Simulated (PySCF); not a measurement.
# C₂H₆N₂NiP₂: ligand-field states, spin distribution

Aim: compute the ligand-field states, spin distribution of C₂H₆N₂NiP₂.

Programs: PySCF 2.14.0, with routines of our own; each step states its level. All values are computed. Atoms count from 0.

## (1) The starting structure

13 atoms, charge 0, states of the metal's open shell are computed; geometry from: model start, shaken.

## (2) Relaxing the molecule at PBE0-D3(BJ)/def2-SVP

The job: settings as JSON, then the geometry in Å.

```
{"job": {"xc": "PBE0", "basis": "def2-SVP", "d3": "d3bj", "grid": 1, "maxiter": 45, "kind": "geom"}, "charge": 0, "metal": "Ni", "open_shell": "d8"}
Ni     0.000020     0.004480    -0.004110
C      1.956640    -0.006820    -0.014870
N      3.135900     0.020100    -0.007380
C     -1.979310     0.007350     0.005350
N     -3.133420    -0.013960    -0.000440
P      0.010430     2.309840    -0.006860
H     -0.028520     2.999090     1.214330
H      1.072040     2.999420    -0.616910
H     -1.073220     3.015630    -0.658730
P     -0.008080    -2.330730     0.001700
H     -0.022950    -3.025600    -1.256640
H      1.063440    -3.002520     0.608870
H     -1.076060    -3.005160     0.612230
```

Run with:

```
$ OMP_NUM_THREADS=1 python lf_run.py task.json out
```

This one command runs all jobs of the session in turn.

What it wrote:

```text
step   0  E = -2379.06696364  max force = 0.053579
step   1  E = -2379.08099936  max force = 0.010810
step   2  E = -2379.08293169  max force = 0.008926
step   3  E = -2379.08317652  max force = 0.001929
step   4  E = -2379.08327517  max force = 0.002934
step   5  E = -2379.08336930  max force = 0.000729
step   6  E = -2379.08338202  max force = 0.000382
optimisation converged
```

It took 4.1 min on 1 thread of Intel Xeon at 2.50GHz, shared host; peak memory 0.63 GiB.

Relaxation path:

| step | energy from step 0 (eV) | largest force component (eV/Å) |
| --- | --- | --- |
| 0 | 0.0000 | 2.7551 |
| 1 | -0.3819 | 0.5559 |
| 2 | -0.4345 | 0.4590 |
| 3 | -0.4412 | 0.0992 |
| 4 | -0.4439 | 0.1509 |
| 5 | -0.4464 | 0.0375 |
| 6 | -0.4468 | 0.0196 |

Close pairs (by a distance rule), those that changed most:

| bond | before (Å) | after (Å) | change (Å) |
| --- | --- | --- | --- |
| Ni0–P9 | 2.335 | 2.168 | -0.167 |
| Ni0–P5 | 2.305 | 2.169 | -0.137 |
| Ni0–C3 | 1.979 | 1.856 | -0.124 |
| Ni0–C1 | 1.957 | 1.855 | -0.101 |
| P5–H8 | 1.448 | 1.415 | -0.034 |
| P9–H10 | 1.438 | 1.416 | -0.021 |
| C1–N2 | 1.180 | 1.165 | -0.015 |
| P5–H6 | 1.403 | 1.416 | +0.013 |

The end geometry:

```
Ni   -0.0036   -0.0024   -0.0091
C     1.8517   -0.0041   -0.0171
N     3.0167    0.0023   -0.0165
C    -1.8591   -0.0008   -0.0009
N    -3.0241   -0.0061   -0.0004
P    -0.0054    2.1659   -0.0499
H    -0.0338    2.7650    1.2331
H     1.0968    2.8492   -0.6148
H    -1.0887    2.8420   -0.6584
P    -0.0074   -2.1704    0.0306
H    -0.0128   -2.7682   -1.2533
H     1.0862   -2.8527    0.6129
H    -1.0995   -2.8487    0.6205
```

| at the end point | value |
| --- | --- |
| rotational constants (GHz, main isotopes) | 1.469, 1.454, 0.741 |
| dipole moment (D) | 0.02 |

## (3) Ligand-field states: state-averaged CASSCF

The job: settings as JSON, then the geometry in Å.

```
{"job": {"kind": "lf", "basis": {"metal": "x2c-TZVPall", "ligand": "x2c-SVPall"}, "nevpt": true}, "charge": 0, "metal": "Ni", "open_shell": "d8"}
Ni     0.000000     0.000000     0.000000
C      1.855398    -0.000000    -0.000000
N      3.020378    -0.000000    -0.000000
C     -1.855398     0.000000     0.000000
N     -3.020378     0.000000     0.000000
P      0.000000     2.168529     0.000000
H      0.000000     2.743045     1.294353
H      1.092798     2.859305    -0.573641
H     -1.092798     2.859305    -0.573641
P     -0.000000    -2.168529    -0.000000
H     -0.000000    -2.743045    -1.294353
H      1.092798    -2.859305     0.573641
H     -1.092798    -2.859305     0.573641
```

With the program's defaults for keys left out, this is: state-averaged CASSCF of the metal d shell, SC-NEVPT2 on the averaged canonical orbitals, state-interaction spin-orbit coupling.

What it wrote:

```text
basis functions 170, electrons 90, active (8e, 5o)
stage 1: DIIS on the effective Fock matrix, level shift 0.30
cycle   1  E = -2379.5070050203  dE = -2.380e+03  max|g| = 4.233e+00
cycle   2  E = -2372.8698811625  dE =  6.637e+00  max|g| = 5.691e+00
cycle   3  E = -2338.1370373543  dE =  3.473e+01  max|g| = 1.368e+01
cycle   4  E = -2387.9809438286  dE = -4.984e+01  max|g| = 1.539e+00
cycle   5  E = -2389.0410675764  dE = -1.060e+00  max|g| = 5.464e-01
cycle   6  E = -2389.6248819389  dE = -5.838e-01  max|g| = 1.681e-01
cycle   7  E = -2389.7144738529  dE = -8.959e-02  max|g| = 1.116e-01
cycle   8  E = -2389.7756326067  dE = -6.116e-02  max|g| = 1.127e-01
cycle   9  E = -2389.8045482707  dE = -2.892e-02  max|g| = 6.219e-02
cycle  10  E = -2389.8136016938  dE = -9.053e-03  max|g| = 4.175e-02
cycle  11  E = -2389.8038337564  dE =  9.768e-03  max|g| = 8.092e-02
cycle  12  E = -2389.7872405637  dE =  1.659e-02  max|g| = 1.160e-01
cycle  13  E = -2389.7711351603  dE =  1.611e-02  max|g| = 1.342e-01
cycle  14  E = -2389.7470644456  dE =  2.407e-02  max|g| = 1.441e-01
cycle  15  E = -2389.7217402174  dE =  2.532e-02  max|g| = 1.514e-01
stage 2: quasi-Newton rotations from the point of smallest gradient
cycle  17  E = -2389.8248391984  dE = -1.124e-02  max|g| = 3.768e-02
cycle  18  E = -2389.8256603630  dE = -8.212e-04  max|g| = 2.540e-02
cycle  19  E = -2389.8261106439  dE = -4.503e-04  max|g| = 2.941e-03
cycle  20  E = -2389.8261216416  dE = -1.100e-05  max|g| = 2.495e-03
cycle  21  E = -2389.8261283973  dE = -6.756e-06  max|g| = 4.578e-04
cycle  22  E = -2389.8261290514  dE = -6.541e-07  max|g| = 2.163e-04
cycle  23  E = -2389.8261292500  dE = -1.986e-07  max|g| = 8.743e-05
cycle  24  E = -2389.8261292944  dE = -4.438e-08  max|g| = 3.182e-05
cycle  25  E = -2389.8261292995  dE = -5.144e-09  max|g| = 1.462e-05
cycle  26  E = -2389.8261293008  dE = -1.295e-09  max|g| = 8.267e-06
converged average energy = -2389.8261293008

 mult deg   label        CASSCF/cm-1   NEVPT2/cm-1
   1   1   1Ag                 0.0           0.0
   3   1   3Ag               920.5       17622.6
   3   1   3Bg              2818.9       19393.7
   3   1   3Ag              4208.1       22231.0
   3   1   3Bg             11014.1       28318.1
   1   1   1Ag             17146.7       31525.8
   1   1   1Bg             17727.6       31942.2
   1   1   1Ag             19370.7       34804.4
   1   1   1Bg             21513.3       35786.4
   3   1   3Ag             23412.5       52416.4
   3   1   3Bg             23627.2       52728.2
   3   1   3Bg             24713.6       54164.7
   3   1   3Bg             31373.4       57138.3
   3   1   3Bg             39001.3       64753.6
   1   1   1Bg             39006.9       65988.9
   3   1   3Ag             41687.9       67456.9
   1   1   1Ag             41669.3       68377.5
   1   1   1Ag             42803.9       69011.4
   1   1   1Bg             43534.8       70345.2
   1   1   1Ag             44608.6       70879.6
   1   1   1Bg             47587.7       74393.2
   1   1   1Bg             48105.5       75009.7
   1   1   1Ag             49000.4       76157.8
   1   1   1Ag             49086.2       76253.8
   1   1   1Ag             77459.3       96712.0

spin-orbit levels / cm-1
      0.00  x1  1Ag 1.00
  17440.05  x1  3Ag 0.92 3Bg 0.07
  17467.15  x1  3Ag 0.92 3Bg 0.08
  17557.16  x1  3Ag 0.98
  19338.77  x1  3Bg 0.98
  19471.01  x1  3Bg 0.91 3Ag 0.06 3Ag 0.04
  19566.62  x1  3Bg 0.92 3Ag 0.08
  22263.31  x1  3Ag 0.97
  22296.75  x1  3Ag 0.98
  22403.11  x1  3Ag 0.95
  28362.54  x1  3Bg 1.00
  28364.71  x1  3Bg 0.99
  28389.01  x1  3Bg 0.99
  31586.10  x1  1Ag 0.99
  31995.51  x1  1Bg 0.99
  34843.95  x1  1Ag 1.00
  35833.16  x1  1Bg 1.00
  51995.10  x1  3Ag 0.56 3Bg 0.41
  52053.72  x1  3Ag 0.64 3Bg 0.35
  52451.85  x1  3Ag 0.99
  52457.40  x1  3Bg 0.85 3Bg 0.15
  52813.78  x1  3Bg 0.41 3Ag 0.39 3Bg 0.19
  53148.47  x1  3Bg 0.64 3Ag 0.35
  54222.52  x1  3Bg 0.99
  54465.06  x1  3Bg 0.83 3Bg 0.15
  54525.74  x1  3Bg 0.77 3Bg 0.18 3Ag 0.04
  57185.28  x1  3Bg 0.99
  57215.45  x1  3Bg 0.98
  57230.68  x1  3Bg 0.98
  64310.74  x1  3Bg 0.75 1Bg 0.22 3Ag 0.03
```

It took 42 s on 1 thread of Intel Xeon at 2.50GHz, shared host; peak memory 0.48 GiB.

Warnings kept with the result: strongly covalent, metal-shell active space is small for this complex.

In short:

| quantity | value |
| --- | --- |
| spin-orbit constant ζ | 621 cm⁻¹ |

Powder susceptibility:

| T (K) | χT (cm³ K/mol) | μ(eff) |
| --- | --- | --- |
| 2 | 0.000 | 0.03 |
| 5 | 0.000 | 0.04 |
| 10 | 0.000 | 0.06 |
| 20 | 0.001 | 0.08 |
| 30 | 0.001 | 0.10 |
| 50 | 0.002 | 0.12 |
| 75 | 0.003 | 0.15 |
| 100 | 0.004 | 0.17 |
| 150 | 0.006 | 0.21 |
| 200 | 0.008 | 0.25 |
| 250 | 0.009 | 0.28 |
| 300 | 0.011 | 0.30 |

Orbitals, density, ELF and potential are computed afterwards from the orbital file.

## (4) Spin distribution: unrestricted DFT, spin states

The job, as its differences from that of step 3:

```diff
@@ -1,2 +1,2 @@
-{"job": {"kind": "lf", "basis": {"metal": "x2c-TZVPall", "ligand": "x2c-SVPall"}, "nevpt": true}, "charge": 0, "metal": "Ni", "open_shell": "d8"}
+{"job": {"kind": "spin", "xc": "BP86"}, "charge": 0, "metal": "Ni", "open_shell": "d8"}
 Ni     0.000000     0.000000     0.000000
```

Level: unrestricted DFT energies of the spin multiplicities at one geometry, beside CASSCF and NEVPT2 of the metal shell.

What it wrote:

```text
multiplicity 3
final grid: 113528 points
cycle   1  E = -2394.2654005294  dE = -1.300e-01  |g| = 3.635e-01  |ddm| = 1.483e+00
cycle   2  E = -2393.4463180808  dE =  8.191e-01  |g| = 2.020e+00  |ddm| = 1.145e+00
cycle   3  E = -2394.1690548755  dE = -7.227e-01  |g| = 6.341e-01  |ddm| = 1.517e+00
cycle   4  E = -2394.2889258360  dE = -1.199e-01  |g| = 1.499e-01  |ddm| = 6.553e-01
cycle   5  E = -2394.2919950609  dE = -3.069e-03  |g| = 9.489e-02  |ddm| = 2.641e-01
cycle   6  E = -2394.2959325221  dE = -3.937e-03  |g| = 1.450e-02  |ddm| = 8.620e-02
cycle   7  E = -2394.2960028300  dE = -7.031e-05  |g| = 1.088e-02  |ddm| = 2.832e-02
cycle   8  E = -2394.2960475542  dE = -4.472e-05  |g| = 2.813e-03  |ddm| = 1.043e-02
cycle   9  E = -2394.2960513933  dE = -3.839e-06  |g| = 2.220e-03  |ddm| = 1.117e-02
cycle  10  E = -2394.2960535993  dE = -2.206e-06  |g| = 4.190e-04  |ddm| = 4.338e-03
cycle  11  E = -2394.2960536832  dE = -8.392e-08  |g| = 1.288e-04  |ddm| = 9.611e-04
converged SCF energy = -2394.2960536832
multiplicity 1
final grid: 113528 points
cycle   1  E = -2394.2424413411  dE = -4.649e-02  |g| = 9.435e-01  |ddm| = 1.190e+00
cycle   2  E = -2391.3851834268  dE =  2.857e+00  |g| = 3.851e+00  |ddm| = 1.627e+00
cycle   3  E = -2394.3636842741  dE = -2.979e+00  |g| = 2.701e-01  |ddm| = 1.498e+00
cycle   4  E = -2394.2753265275  dE =  8.836e-02  |g| = 5.233e-01  |ddm| = 5.551e-01
cycle   5  E = -2394.3982463280  dE = -1.229e-01  |g| = 3.919e-02  |ddm| = 3.420e-01
cycle   6  E = -2394.3986910784  dE = -4.448e-04  |g| = 1.669e-02  |ddm| = 4.746e-02
cycle   7  E = -2394.3987650170  dE = -7.394e-05  |g| = 6.886e-03  |ddm| = 1.473e-02
cycle   8  E = -2394.3987761807  dE = -1.116e-05  |g| = 1.333e-03  |ddm| = 3.871e-03
cycle   9  E = -2394.3987765992  dE = -4.185e-07  |g| = 2.163e-04  |ddm| = 9.420e-04
converged SCF energy = -2394.3987765992
```

Run time: 2.1 min. Hardware: 1 thread of Intel Xeon at 2.50GHz, shared host; peak memory 0.57 GiB.

## (5) Spin distribution: unrestricted DFT, spin states

The job, as its differences from that of step 4:

```diff
@@ -1,2 +1,2 @@
-{"job": {"kind": "spin", "xc": "BP86"}, "charge": 0, "metal": "Ni", "open_shell": "d8"}
+{"job": {"kind": "spin", "xc": "TPSSh"}, "charge": 0, "metal": "Ni", "open_shell": "d8"}
 Ni     0.000000     0.000000     0.000000
```

Method: unrestricted DFT energies of the spin multiplicities at one geometry, beside CASSCF and NEVPT2 of the metal shell.

What it wrote:

```text
multiplicity 3
final grid: 113528 points
cycle   1  E = -2393.9670157117  dE = -8.613e-02  |g| = 3.614e-01  |ddm| = 1.067e+00
cycle   2  E = -2393.3308963515  dE =  6.361e-01  |g| = 1.817e+00  |ddm| = 7.472e-01
cycle   3  E = -2393.9735583461  dE = -6.427e-01  |g| = 2.280e-01  |ddm| = 9.495e-01
cycle   4  E = -2393.9932842088  dE = -1.973e-02  |g| = 7.512e-02  |ddm| = 3.137e-01
cycle   5  E = -2393.9959140792  dE = -2.630e-03  |g| = 4.541e-02  |ddm| = 9.609e-02
cycle   6  E = -2393.9970463315  dE = -1.132e-03  |g| = 1.132e-02  |ddm| = 7.985e-02
cycle   7  E = -2393.9977696578  dE = -7.233e-04  |g| = 8.284e-03  |ddm| = 6.117e-02
cycle   8  E = -2393.9983577242  dE = -5.881e-04  |g| = 6.348e-03  |ddm| = 7.326e-02
cycle   9  E = -2393.9986261076  dE = -2.684e-04  |g| = 2.545e-03  |ddm| = 6.066e-02
cycle  10  E = -2393.9986814519  dE = -5.534e-05  |g| = 2.231e-03  |ddm| = 3.227e-02
cycle  11  E = -2393.9986879058  dE = -6.454e-06  |g| = 5.112e-04  |ddm| = 1.280e-02
cycle  12  E = -2393.9986880832  dE = -1.773e-07  |g| = 3.268e-04  |ddm| = 1.610e-03
converged SCF energy = -2393.9986880832
multiplicity 1
final grid: 113528 points
cycle   1  E = -2393.9858198209  dE = -4.761e-02  |g| = 7.620e-01  |ddm| = 8.911e-01
cycle   2  E = -2392.1858329652  dE =  1.800e+00  |g| = 3.123e+00  |ddm| = 1.265e+00
cycle   3  E = -2394.0848756590  dE = -1.899e+00  |g| = 1.092e-01  |ddm| = 1.102e+00
cycle   4  E = -2394.0667346148  dE =  1.814e-02  |g| = 2.301e-01  |ddm| = 2.500e-01
cycle   5  E = -2394.0906259206  dE = -2.389e-02  |g| = 1.259e-02  |ddm| = 1.533e-01
cycle   6  E = -2394.0906808925  dE = -5.497e-05  |g| = 7.910e-03  |ddm| = 2.063e-02
cycle   7  E = -2394.0906943093  dE = -1.342e-05  |g| = 2.165e-03  |ddm| = 5.382e-03
cycle   8  E = -2394.0906954133  dE = -1.104e-06  |g| = 1.721e-04  |ddm| = 1.097e-03
cycle   9  E = -2394.0906954209  dE = -7.627e-09  |g| = 2.005e-05  |ddm| = 1.387e-04
converged SCF energy = -2394.0906954209
```

Run time: 2.4 min. Hardware: 1 thread of Intel Xeon at 2.50GHz, shared host; peak memory 0.79 GiB.

## (6) Spin distribution: unrestricted DFT, spin states

The job, as its differences from that of step 5:

```diff
@@ -1,2 +1,2 @@
-{"job": {"kind": "spin", "xc": "TPSSh"}, "charge": 0, "metal": "Ni", "open_shell": "d8"}
+{"job": {"kind": "spin", "xc": "B3LYP"}, "charge": 0, "metal": "Ni", "open_shell": "d8"}
 Ni     0.000000     0.000000     0.000000
```

Method: unrestricted DFT energies of the spin multiplicities at one geometry, beside CASSCF and NEVPT2 of the metal shell.

What it wrote:

```text
multiplicity 3
final grid: 113528 points
cycle   1  E = -2393.9898102724  dE = -8.567e-02  |g| = 2.605e-01  |ddm| = 9.176e-01
cycle   2  E = -2393.8316393562  dE =  1.582e-01  |g| = 9.600e-01  |ddm| = 4.695e-01
cycle   3  E = -2394.0042251306  dE = -1.726e-01  |g| = 9.685e-02  |ddm| = 5.058e-01
cycle   4  E = -2394.0074894090  dE = -3.264e-03  |g| = 6.006e-02  |ddm| = 1.955e-01
cycle   5  E = -2394.0095652237  dE = -2.076e-03  |g| = 2.279e-02  |ddm| = 5.605e-02
cycle   6  E = -2394.0104495318  dE = -8.843e-04  |g| = 1.113e-02  |ddm| = 7.032e-02
cycle   7  E = -2394.0114683203  dE = -1.019e-03  |g| = 9.398e-03  |ddm| = 6.406e-02
cycle   8  E = -2394.0125020757  dE = -1.034e-03  |g| = 7.510e-03  |ddm| = 8.255e-02
cycle   9  E = -2394.0132378628  dE = -7.358e-04  |g| = 4.844e-03  |ddm| = 9.499e-02
cycle  10  E = -2394.0132562747  dE = -1.841e-05  |g| = 3.482e-03  |ddm| = 6.547e-03
cycle  11  E = -2394.0134797434  dE = -2.235e-04  |g| = 3.920e-03  |ddm| = 7.805e-02
cycle  12  E = -2394.0134896797  dE = -9.936e-06  |g| = 1.272e-03  |ddm| = 6.824e-03
cycle  13  E = -2394.0134957658  dE = -6.086e-06  |g| = 5.340e-04  |ddm| = 1.140e-02
cycle  14  E = -2394.0134962751  dE = -5.093e-07  |g| = 1.846e-04  |ddm| = 2.675e-03
converged SCF energy = -2394.0134962751
multiplicity 1
final grid: 113528 points
cycle   1  E = -2394.0410326774  dE = -8.061e-02  |g| = 5.523e-01  |ddm| = 8.574e-01
cycle   2  E = -2393.1531648360  dE =  8.879e-01  |g| = 2.241e+00  |ddm| = 9.058e-01
cycle   3  E = -2394.0985920642  dE = -9.454e-01  |g| = 6.315e-02  |ddm| = 7.668e-01
cycle   4  E = -2394.0972636969  dE =  1.328e-03  |g| = 8.557e-02  |ddm| = 1.408e-01
cycle   5  E = -2394.1003564086  dE = -3.093e-03  |g| = 1.866e-02  |ddm| = 6.519e-02
cycle   6  E = -2394.1005091928  dE = -1.528e-04  |g| = 3.541e-03  |ddm| = 1.901e-02
cycle   7  E = -2394.1005135500  dE = -4.357e-06  |g| = 1.277e-03  |ddm| = 4.121e-03
cycle   8  E = -2394.1005139315  dE = -3.815e-07  |g| = 2.157e-04  |ddm| = 8.134e-04
converged SCF energy = -2394.1005139315
```

It took 99 s on 1 thread of Intel Xeon at 2.50GHz, shared host; peak memory 0.79 GiB.

## (7) Spin distribution: unrestricted DFT, spin states

The job, as its differences from that of step 6:

```diff
@@ -1,2 +1,2 @@
-{"job": {"kind": "spin", "xc": "B3LYP"}, "charge": 0, "metal": "Ni", "open_shell": "d8"}
+{"job": {"kind": "spin", "xc": "PBE0"}, "charge": 0, "metal": "Ni", "open_shell": "d8"}
 Ni     0.000000     0.000000     0.000000
```

With the program's defaults for keys left out, this is: unrestricted DFT energies of the spin multiplicities at one geometry, beside CASSCF and NEVPT2 of the metal shell.

What it wrote:

```text
multiplicity 3
final grid: 113528 points
cycle   1  E = -2393.1826770276  dE = -7.424e-02  |g| = 2.459e-01  |ddm| = 8.128e-01
cycle   2  E = -2393.0974843710  dE =  8.519e-02  |g| = 7.466e-01  |ddm| = 4.107e-01
cycle   3  E = -2393.1976340504  dE = -1.001e-01  |g| = 7.626e-02  |ddm| = 3.901e-01
cycle   4  E = -2393.1998547582  dE = -2.221e-03  |g| = 4.763e-02  |ddm| = 1.423e-01
cycle   5  E = -2393.2015159512  dE = -1.661e-03  |g| = 1.914e-02  |ddm| = 5.364e-02
cycle   6  E = -2393.2025084635  dE = -9.925e-04  |g| = 1.148e-02  |ddm| = 7.024e-02
cycle   7  E = -2393.2035020283  dE = -9.936e-04  |g| = 9.628e-03  |ddm| = 5.443e-02
cycle   8  E = -2393.2051580181  dE = -1.656e-03  |g| = 6.774e-03  |ddm| = 1.184e-01
cycle   9  E = -2393.2056252383  dE = -4.672e-04  |g| = 5.262e-03  |ddm| = 5.023e-02
cycle  10  E = -2393.2059748211  dE = -3.496e-04  |g| = 3.373e-03  |ddm| = 5.482e-02
cycle  11  E = -2393.2061522414  dE = -1.774e-04  |g| = 2.549e-03  |ddm| = 6.052e-02
cycle  12  E = -2393.2061561212  dE = -3.880e-06  |g| = 1.353e-03  |ddm| = 5.661e-03
cycle  13  E = -2393.2061652555  dE = -9.134e-06  |g| = 1.005e-03  |ddm| = 1.547e-02
cycle  14  E = -2393.2061660405  dE = -7.850e-07  |g| = 1.753e-04  |ddm| = 1.702e-03
converged SCF energy = -2393.2061660405
multiplicity 1
final grid: 113528 points
cycle   1  E = -2393.2380163393  dE = -7.822e-02  |g| = 5.003e-01  |ddm| = 7.309e-01
cycle   2  E = -2392.5983412608  dE =  6.397e-01  |g| = 1.932e+00  |ddm| = 7.889e-01
cycle   3  E = -2393.2857441021  dE = -6.874e-01  |g| = 7.169e-02  |ddm| = 6.556e-01
cycle   4  E = -2393.2856881356  dE =  5.597e-05  |g| = 7.250e-02  |ddm| = 1.234e-01
cycle   5  E = -2393.2879081452  dE = -2.220e-03  |g| = 1.540e-02  |ddm| = 5.152e-02
cycle   6  E = -2393.2880111598  dE = -1.030e-04  |g| = 2.904e-03  |ddm| = 1.629e-02
cycle   7  E = -2393.2880172865  dE = -6.127e-06  |g| = 1.238e-03  |ddm| = 5.919e-03
cycle   8  E = -2393.2880176494  dE = -3.629e-07  |g| = 2.302e-04  |ddm| = 7.517e-04
converged SCF energy = -2393.2880176494
```

Wall time 93 s (1 thread of Intel Xeon at 2.50GHz, shared host); peak memory 0.79 GiB.

[end of part 1 of 2]
